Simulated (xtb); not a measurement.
# GaSi2H5 (SMILES [SiH2]1[SiH2][GaH]1): a chain of runs

Wanted: a geometry optimisation (GFN0-xTB), then vibrational wavenumbers (GFN0-xTB) of GaSi2H5. 

The results are computed with xtb 6.7.1.

6 further runs of the same task are left out: 3 that didn't finish, 3 set aside as unsound or not needed.

## 1. Starting point

GaSi2H5: 8 atoms, total charge 0, spin state singlet. SMILES: `[SiH2]1[SiH2][GaH]1`. The shape comes from a force field and isn't a relaxed structure. The run starts from this shape.

Bond lengths: Si1–Si2 2.175 Å, Si1–Ga3 2.383 Å, Si2–Ga3 2.293 Å, Si1–H4 1.445 Å, Si1–H5 1.513 Å, Si2–H6 1.480 Å, Si2–H7 1.493 Å, Ga3–H8 1.388 Å. Some angles: Si1–Si2–Ga3 64.4°, Si2–Si1–Ga3 60.2°, Si1–Ga3–Si2 55.4°, Si1–Si2–H6 110.0°, Si1–Si2–H7 110.0°, Ga3–Si2–H6 94.8°, Ga3–Si2–H7 156.4°, Si2–Si1–H4 110.6°, Si2–Si1–H5 110.7°, Ga3–Si1–H4 98.7°.

## 2. A structure relaxation at GFN0-xTB (run 1)

The input, coord:

```
$coord
     -1.775775639311      0.815794768001     -1.172386087718  si
      1.638014604826     -0.077667743722      0.933335732953  si
     -1.906544687135     -2.286379638185      2.089848121224  ga
     -2.036179899284     -0.839983262396     -3.328752568528  h
     -1.663714880121      3.483332165523     -2.197751482940  h
      1.741571596455      1.440160279577      3.280753524963  h
      3.915323557612      0.526855643546     -0.619830168877  h
      0.261538095648     -3.170204546672      0.909336211170  h
$end
```

The run is started by

```console
xtb coord --pop --gfn 0 -o tight > coord.out 2> xtb.err
```

The program printed:

```text
* xtb version 6.7.1
[...]
          :  # basis functions                  40          :
[...]
          :  # electrons                        16          :
[...]
 Zeroth order Hamiltonian       ...        0 min,  0.000 sec ( 14.633%)
[...]
   *** GEOMETRY OPTIMIZATION CONVERGED AFTER 34 ITERATIONS ***
[...]
         ::                     SUMMARY                     ::
         :::::::::::::::::::::::::::::::::::::::::::::::::::::
         :: total energy              -7.584173983076 Eh    ::
         :: gradient norm              0.000094372263 Eh/a0 ::
         :: HOMO-LUMO gap              1.932994603874 eV    ::
         ::.................................................::
         :: H0 energy                 -7.598963941214 Eh    ::
         :: repulsion energy           0.063092396809 Eh    ::
         :: electrostat energy        -0.046359762862 Eh    ::
         :: -> Gsolv                   0.000000000000 Eh    ::
         ::    -> Gsasa                0.000000000000 Eh    ::
         ::    -> Gshift               0.000000000000 Eh    ::
         :: dispersion energy         -0.001942675810 Eh    ::
         :: short-range corr.          0.000000000000 Eh    ::
         :: add. restraining           0.000000000000 Eh    ::
         :: total charge               0.000000000000 e     ::
         :::::::::::::::::::::::::::::::::::::::::::::::::::::
[...]
         8        2.0000           -0.3316367              -9.0243 (HOMO)
         9                         -0.2606005              -7.0913 (LUMO)
[...]
     #   Z          covCN         q      C6AA      α(0)
     1  14          3.519     0.270   147.948    22.668
     2  14          4.359     0.337   142.647    22.042
     3  31          1.413     0.153   296.467    39.366
     4   1          0.914    -0.149     7.639     4.323
     5   1          0.914    -0.149     7.642     4.324
     6   1          0.908    -0.162     8.360     4.523
     7   1          0.919    -0.137     7.077     4.160
     8   1          0.908    -0.162     8.363     4.524
[...]
     #   Z sym  total        # sym  WBO       # sym  WBO       # sym  WBO
 ---------------------------------------------------------------------------
     1  14      3.588 --     2      1.148     4      0.858     5      0.857
                             3      0.627
     2  14      3.845 --     1      1.148     7      0.855     8      0.764
                             6      0.763     3      0.237
     3  31      1.164 --     1      0.627     2      0.237     6      0.111
                             8      0.110
     4   1      0.925 --     1      0.858
     5   1      0.925 --     1      0.857
     6   1      0.915 --     2      0.763     3      0.111
     7   1      0.916 --     2      0.855
     8   1      0.915 --     2      0.764     3      0.110
 ---------------------------------------------------------------------------
[...]
          | TOTAL ENERGY               -7.584173983076 Eh   |
          | GRADIENT NORM               0.000094372263 Eh/α |
          | HOMO-LUMO GAP               1.932994603874 eV   |
           -------------------------------------------------
[...]
```

Standard error:

```text
normal termination of xtb
```

Run time: 0.087 s. Hardware: 1 thread of Arm Neoverse V2, shared host.

Steps, from the record of the run:

```tsv
step	energy from the first frame kept (eV)
0	0.0000
2	-1.8259
4	-2.0034
6	-2.0448
8	-2.0879
10	-2.1174
12	-2.1308
14	-2.1513
16	-2.1885
18	-2.1969
20	-2.2000
22	-2.2014
24	-2.2026
26	-2.2042
28	-2.2054
30	-2.2062
32	-2.2064
33	-2.2065
```

After the run. Bond lengths: Si1–Si2 2.284 Å, Si1–Ga3 2.684 Å, Si1–H4 1.477 Å, Si1–H5 1.477 Å, Si2–H6 1.496 Å, Si2–H7 1.459 Å, Si2–H8 1.496 Å. Some angles: Si2–Si1–Ga3 66.4°, Si1–Si2–H6 107.3°, Si1–Si2–H7 125.4°, Si1–Si2–H8 107.3°, Si2–Si1–H4 104.0°, Si2–Si1–H5 103.9°, Ga3–Si1–H4 132.4°, Ga3–Si1–H5 132.0°, H6–Si2–H7 106.2°, H6–Si2–H8 102.0°.

## 3. Vibrational wavenumbers at GFN0-xTB (imaginary cutoff -5 1/cm) (run 2)

The input, xcontrol:

```
$chrg 0
$spin 0
$thermo
   imagthr=-5
$end
```

The input, coord:

```
$coord
     -2.152095699769      0.668925253595     -1.396998934891  si
      1.589996663999     -0.272309534559      0.537891644113  si
     -2.706163399509     -1.702397573892      3.052871451594  ga
     -1.822357388283     -0.273254397621     -4.002969055272  h
     -1.906809248792      3.369117118550     -2.056381071557  h
      1.493545042598      0.833142453825      3.138513839562  h
      4.093581422948      0.315678749119     -0.456746804322  h
      1.584535355499     -3.046994403347      1.078391110279  h
$end
```

The run is started by

```console
xtb coord --input xcontrol --gfn0 --hess --pop > xtb.out 2> xtb.err
```

The program printed:

```text
* xtb version 6.7.1
[...]
[WARNING] Please study the warnings concerning your input carefully
-1- prog_main_parseArguments: The use of '--gfn0' is discouraged, please use '--gfn 0' next time
########################################################################
[...]
          :  # basis functions                  40          :
[...]
          :  # electrons                        16          :
[...]
 Zeroth order Hamiltonian       ...        0 min,  0.000 sec ( 14.345%)
[...]
         ::                     SUMMARY                     ::
         :::::::::::::::::::::::::::::::::::::::::::::::::::::
         :: total energy              -7.584173983378 Eh    ::
         :: gradient norm              0.000093538254 Eh/a0 ::
         :: HOMO-LUMO gap              1.933011665952 eV    ::
         ::.................................................::
         :: H0 energy                 -7.598964429443 Eh    ::
         :: repulsion energy           0.063092990532 Eh    ::
         :: electrostat energy        -0.046359866459 Eh    ::
         :: -> Gsolv                   0.000000000000 Eh    ::
         ::    -> Gsasa                0.000000000000 Eh    ::
         ::    -> Gshift               0.000000000000 Eh    ::
         :: dispersion energy         -0.001942678008 Eh    ::
         :: short-range corr.          0.000000000000 Eh    ::
         :: add. restraining           0.000000000000 Eh    ::
         :: total charge              -0.000000000000 e     ::
         :::::::::::::::::::::::::::::::::::::::::::::::::::::
[...]
         8        2.0000           -0.3316366              -9.0243 (HOMO)
         9                         -0.2605997              -7.0913 (LUMO)
[...]
     #   Z          covCN         q      C6AA      α(0)
     1  14          3.519     0.270   147.948    22.668
     2  14          4.359     0.337   142.647    22.042
     3  31          1.413     0.153   296.469    39.366
     4   1          0.914    -0.149     7.639     4.323
     5   1          0.914    -0.149     7.642     4.324
     6   1          0.908    -0.162     8.360     4.523
     7   1          0.919    -0.137     7.077     4.160
     8   1          0.908    -0.162     8.363     4.524
[...]
     #   Z sym  total        # sym  WBO       # sym  WBO       # sym  WBO
 ---------------------------------------------------------------------------
     1  14      3.588 --     2      1.148     4      0.858     5      0.857
                             3      0.627
     2  14      3.845 --     1      1.148     7      0.855     8      0.764
                             6      0.763     3      0.237
     3  31      1.164 --     1      0.627     2      0.237     6      0.111
                             8      0.110
     4   1      0.925 --     1      0.858
     5   1      0.925 --     1      0.857
     6   1      0.915 --     2      0.763     3      0.111
     7   1      0.916 --     2      0.855
     8   1      0.915 --     2      0.764     3      0.110
 ---------------------------------------------------------------------------
[...]
 projected vibrational frequencies (cm⁻¹)
eigval :       -0.00    -0.00    -0.00     0.00     0.00     0.00
eigval :      101.38   153.68   164.16   241.35   270.06   271.70
eigval :      465.59   487.19   488.30   722.35   788.47   807.51
eigval :      910.04  1730.03  1761.27  1788.96  1880.25  2031.59
 reduced masses (amu)
    1:     14.89    2:     16.52    3:      7.55    4:      9.31    5:      8.09    6:      5.67
    7:      1.07    8:     14.56    9:      5.93   10:      1.05   11:      1.05   12:      1.12
   13:      1.90   14:      1.13   15:      2.01   16:      1.14   17:      1.03   18:      1.03
[...]
         ::                  THERMODYNAMIC                  ::
         :::::::::::::::::::::::::::::::::::::::::::::::::::::
         :: total free energy          -7.581569661980 Eh   ::
         ::.................................................::
         :: total energy               -7.584173983378 Eh   ::
         :: zero point energy           0.034318052084 Eh   ::
         :: G(RRHO) w/o ZPVE           -0.031713730687 Eh   ::
         :: G(RRHO) contrib.            0.002604321397 Eh   ::
         :::::::::::::::::::::::::::::::::::::::::::::::::::::
[...]
          | TOTAL ENERGY               -7.584173983378 Eh   |
          | TOTAL ENTHALPY             -7.541638790114 Eh   |
          | TOTAL FREE ENERGY          -7.581569661980 Eh   |
          | GRADIENT NORM               0.000093538254 Eh/α |
[...]
```

Standard error:

```text
normal termination of xtb
```

It also wrote vibspectrum:

```text
$vibrational spectrum
#  mode     symmetry     wave number   IR intensity    selection rules
#                         cm**(-1)      (km*mol⁻¹)        IR
     1                      -0.00         0.00000          -
     2                      -0.00         0.00000          -
     3                      -0.00         0.00000          -
     4                       0.00         0.00000          -
     5                       0.00         0.00000          -
     6                       0.00         0.00000          -
     7        a            101.38        19.77786         YES
     8        a            153.68         0.58297         YES
     9        a            164.16         0.03055         YES
    10        a            241.35         1.67402         YES
    11        a            270.06        15.15996         YES
    12        a            271.70        14.58870         YES
    13        a            465.59         6.12281         YES
    14        a            487.19         1.83676         YES
    15        a            488.30        18.44108         YES
    16        a            722.35         9.67434         YES
    17        a            788.47         5.28090         YES
    18        a            807.51         4.35037         YES
    19        a            910.04         1.45510         YES
    20        a           1730.03         0.01436         YES
    21        a           1761.27         0.13531         YES
    22        a           1788.96         0.57011         YES
    23        a           1880.25         0.24425         YES
    24        a           2031.59         1.88218         YES
$end
```

Run time: 0.11 s. Hardware: 1 thread of Arm Neoverse V2, shared host.

## 4. Outcome

| quantity | value |
| --- | --- |
| run 1, GFN0-xTB: total energy at the end | -7.58417 Eh |
| run 1, GFN0-xTB: dipole moment | 8.04 D |
| run 1, GFN0-xTB: HOMO energy | -9.02 eV |
| run 1, GFN0-xTB: LUMO energy | -7.09 eV |
| run 1, GFN0-xTB: HOMO–LUMO gap | 1.93 eV |
| run 1, GFN0-xTB: dispersion energy | -5.10 kJ/mol |
| run 1, GFN0-xTB: mean polarisability (D4 model) | 105.9 bohr³ |
| run 2, GFN0-xTB: lowest harmonic wavenumber | 101 cm⁻¹ |
| run 2, GFN0-xTB: highest harmonic wavenumber | 2032 cm⁻¹ |
| run 2, GFN0-xTB: zero-point energy | 90.1 kJ/mol |

What this shows: The optimisation (run 1, GFN0-xTB) took 34 steps and changed the energy by -2.206 eV. Bonds broke or formed on the way. All 18 modes (run 2, GFN0-xTB) are real, so the shape is a minimum at this level.
